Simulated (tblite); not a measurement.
# CHBr2 (SMILES Br[CH]Br) at GFN1-xTB

What is the vertical doublet–quartet gap of CHBr2 at GFN1-xTB? The job is set up through a Python script.

The results are computed with tblite 0.8.0.

16 further runs of the same task are left out: 16 set aside as unsound or not needed.

**1. The system as given**

The species is CHBr2 (4 atoms), meant as a doublet with charge 0. As SMILES, `Br[CH]Br`. Geometry: relaxed at PBE0-D4/def2-TZVP.

Bond lengths: Br1–C2 1.847 Å, C2–Br3 1.847 Å, C2–H4 1.080 Å. Angles: Br1–C2–Br3 120.7°, Br1–C2–H4 117.0°, Br3–C2–H4 117.0°.

**2. Energy and forces at GFN1-xTB**

job.py reads:

```python
"""GFN1-xTB energy and gradient"""
import json
import numpy as np
from tblite.interface import Calculator

symbols = ["Br", "C", "Br", "H"]
numbers = np.array([35, 6, 35, 1])
positions = np.array([  # bohr
    [-3.022617, 0.092975, -1.316572],
    [0.113573, 0.355646, 0.193319],
    [1.710202, -2.466282, 1.486837],
    [1.303533, 1.903710, -0.402323],
])

calculator = Calculator("GFN1-xTB", numbers, positions, charge=0, uhf=1)
calculator.set("verbosity", 0)
calculator.set("accuracy", 0.1)
calculator.add("spin-polarization", 1.0)
sp = calculator.singlepoint()

print(f"Energy: {sp.get('energy'):.8f} Eh")
eps = np.atleast_2d(sp.get("orbital-energies")) * 27.211386
occ = np.atleast_2d(sp.get("orbital-occupations"))
filled = occ.sum(axis=0) if eps.shape[0] == 1 else occ[0]
homo = np.nonzero(filled > 0.5)[0].max()
print(f"HOMO {eps[0, homo]:.4f} eV")
if homo + 1 < eps.shape[1]:
    print(f"LUMO {eps[0, homo + 1]:.4f} eV, gap {eps[0, homo + 1] - eps[0, homo]:.4f} eV")
mu = sp.get("dipole") * 2.541746
print(f"dipole: {np.linalg.norm(mu):.4f} D, components " + " ".join(f"{c:.4f}" for c in mu))
q = sp.get("charges")
g = sp.get("gradient")
print("atom     charge      dE/dx        dE/dy        dE/dz   (Eh/bohr)")
for i, s in enumerate(symbols):
    print(f"{s:<2}{i + 1:<3} {q[i]:9.4f} {g[i, 0]:12.7f} {g[i, 1]:12.7f} {g[i, 2]:12.7f}")
print(f"gradient norm {np.linalg.norm(g):.6f} Eh/bohr")
out = {k: np.asarray(sp.get(k)).tolist() for k in ("energy", "gradient", "charges", "dipole", "orbital-energies", "orbital-occupations")}
out.update(symbols=symbols, positions=(positions * 0.529177210903).tolist())
json.dump(out, open("results.json", "w"))
```

Run with:

```bash
$ python job.py
```

Standard output:

```text
Energy: -10.33585620 Eh
HOMO -9.9843 eV
LUMO -7.0978 eV, gap 2.8865 eV
dipole: 1.0733 D, components 0.6220 0.8215 -0.3003
atom     charge      dE/dx        dE/dy        dE/dz   (Eh/bohr)
Br1     -0.0467    0.0137836   -0.0006284    0.0054296
C 2      0.0608   -0.0084828   -0.0109145    0.0042761
Br3     -0.0467   -0.0073005    0.0107469   -0.0070543
H 4      0.0326    0.0019997    0.0007960   -0.0026514
gradient norm 0.025680 Eh/bohr
```

Wall time 0.26 s (1 thread of Intel Xeon at 2.70GHz, shared host).

**3. The quartet at the same level**

run.py reads:

```python
import json
import numpy as np
from tblite.interface import Calculator

symbols = ["Br", "C", "Br", "H"]
numbers = np.array([35, 6, 35, 1])
positions = np.array([
    [-1.599500, 0.049200, -0.696700],
    [0.060100, 0.188200, 0.102300],
    [0.905000, -1.305100, 0.786800],
    [0.689800, 1.007400, -0.212900],
]) / 0.529177210903  # angstrom to bohr

calc = Calculator("GFN1-xTB", numbers, positions, charge=0, uhf=3)
calc.set("accuracy", 0.1)
calc.add("spin-polarization", 1.0)
sp = calc.singlepoint()

print(f"E(total): {sp.get('energy') * 627.5095:.8f} kcal/mol")
eps = np.atleast_2d(sp.get("orbital-energies")) * 27.211386
occ = np.atleast_2d(sp.get("orbital-occupations"))
filled = occ.sum(axis=0) if eps.shape[0] == 1 else occ[0]
homo = np.nonzero(filled > 0.5)[0].max()
print("  MO   occupation   energy/eV")
for i in range(max(0, homo - 4), min(eps.shape[1], homo + 5)):
    print(f"{i + 1:4d} {filled[i]:10.4f} {eps[0, i]:12.4f}")
mu = sp.get("dipole") * 2.541746
print(f"dipole: {np.linalg.norm(mu):.4f} D, components " + " ".join(f"{c:.4f}" for c in mu))
q = sp.get("charges")
g = sp.get("gradient")
print("atom     charge      dE/dx        dE/dy        dE/dz   (Eh/bohr)")
for i, s in enumerate(symbols):
    print(f"{s:<2}{i + 1:<3} {q[i]:9.4f} {g[i, 0]:12.7f} {g[i, 1]:12.7f} {g[i, 2]:12.7f}")
print(f"gradient norm {np.linalg.norm(g):.6f} Eh/bohr")
out = {k: np.asarray(sp.get(k)).tolist() for k in ("energy", "gradient", "charges", "dipole", "orbital-energies", "orbital-occupations")}
out.update(symbols=symbols, positions=(positions * 0.529177210903).tolist())
json.dump(out, open("results.json", "w"))
```

Run with:

```bash
$ python run.py
```

Standard output:

```text
------------------------------------------------------------
  cycle        total energy    energy error   density error
------------------------------------------------------------
      1     -10.15240741795  -1.0200946E+01   3.9052560E-01
      2     -10.15420649051  -1.7990726E-03   2.6994268E-01
      3     -10.04109393105   1.1311256E-01   1.9176345E-01
      4     -9.812598608659   2.2849532E-01   2.7781600E-01
      5     -10.14919501841  -3.3659641E-01   6.8634348E-02
      6     -10.15526881905  -6.0738006E-03   5.1586256E-02
      7     -10.15993171047  -4.6628914E-03   3.1719644E-02
      8     -10.15926755763   6.6415284E-04   3.2400313E-02
      9     -10.15374465747   5.5229002E-03   5.7865150E-02
     10     -10.14311720504   1.0627452E-02   8.8525881E-02
     11     -10.16043497819  -1.7317773E-02   2.4548714E-02
     12     -10.16172867872  -1.2937005E-03   8.5890614E-03
     13     -10.16108708709   6.4159163E-04   1.8490800E-02
     14     -10.16150824879  -4.2116170E-04   1.2794343E-02
     15     -10.16189816403  -3.8991524E-04   4.7077880E-04
     16     -10.16189173701   6.4270211E-06   1.6945894E-03
     17     -10.16189630570  -4.5686925E-06   9.8972393E-04
     18     -10.16189858380  -2.2780955E-06   1.9224702E-04
     19     -10.16189867140  -8.7603674E-08   2.3112718E-05
     20     -10.16189867255  -1.1469705E-09   5.8058749E-06
     21     -10.16189867263  -7.6541440E-11   8.2846676E-07
------------------------------------------------------------

 total:                                   0.007 sec
E(total): -6376.68795511 kcal/mol
  MO   occupation   energy/eV
   7     1.0000     -12.8375
   8     1.0000     -12.5982
   9     1.0000     -12.5861
  10     1.0000     -10.0311
  11     1.0000      -7.3542
  12     0.0000      -6.3151
  13     0.0000      -3.7430
  14     0.0000      -3.6753
  15     0.0000      -3.3860
dipole: 1.5225 D, components 0.8017 1.2809 -0.1857
atom     charge      dE/dx        dE/dy        dE/dz   (Eh/bohr)
Br1     -0.0145    0.0619790   -0.0025196    0.0270285
C 2     -0.0030   -0.0263727   -0.0409576    0.0071916
Br3     -0.0144   -0.0346143    0.0497337   -0.0301915
H 4      0.0319   -0.0009921   -0.0062565   -0.0040285
gradient norm 0.107901 Eh/bohr
```

Wall time 0.16 s (1 thread of Intel Xeon at 2.70GHz, shared host).

**4. What came out**

Level: GFN1-xTB.

| quantity | value |
| --- | --- |
| doublet: total energy | -10.33586 Eh |
| doublet: dipole moment | 1.07 D |
| doublet: HOMO energy (as the program lists it) | -9.98 eV |
| doublet: LUMO energy (as the program lists it) | -7.10 eV |
| doublet: largest force on an atom | 0.762 eV/Å |
| quartet: total energy | -10.16190 Eh |
| quartet: dipole moment | 1.52 D |
| quartet: HOMO energy (as the program lists it) | -7.35 eV |
| quartet: LUMO energy (as the program lists it) | -6.32 eV |
| quartet: largest force on an atom | 3.481 eV/Å |
| vertical energy of the quartet above the doublet | 4.734 eV |

**Reading.** At this shape the quartet lies 4.73 eV (109 kcal/mol) above the doublet. The largest force (doublet) is 0.76 eV/Å: the shape isn't a stationary point for this species at this level.
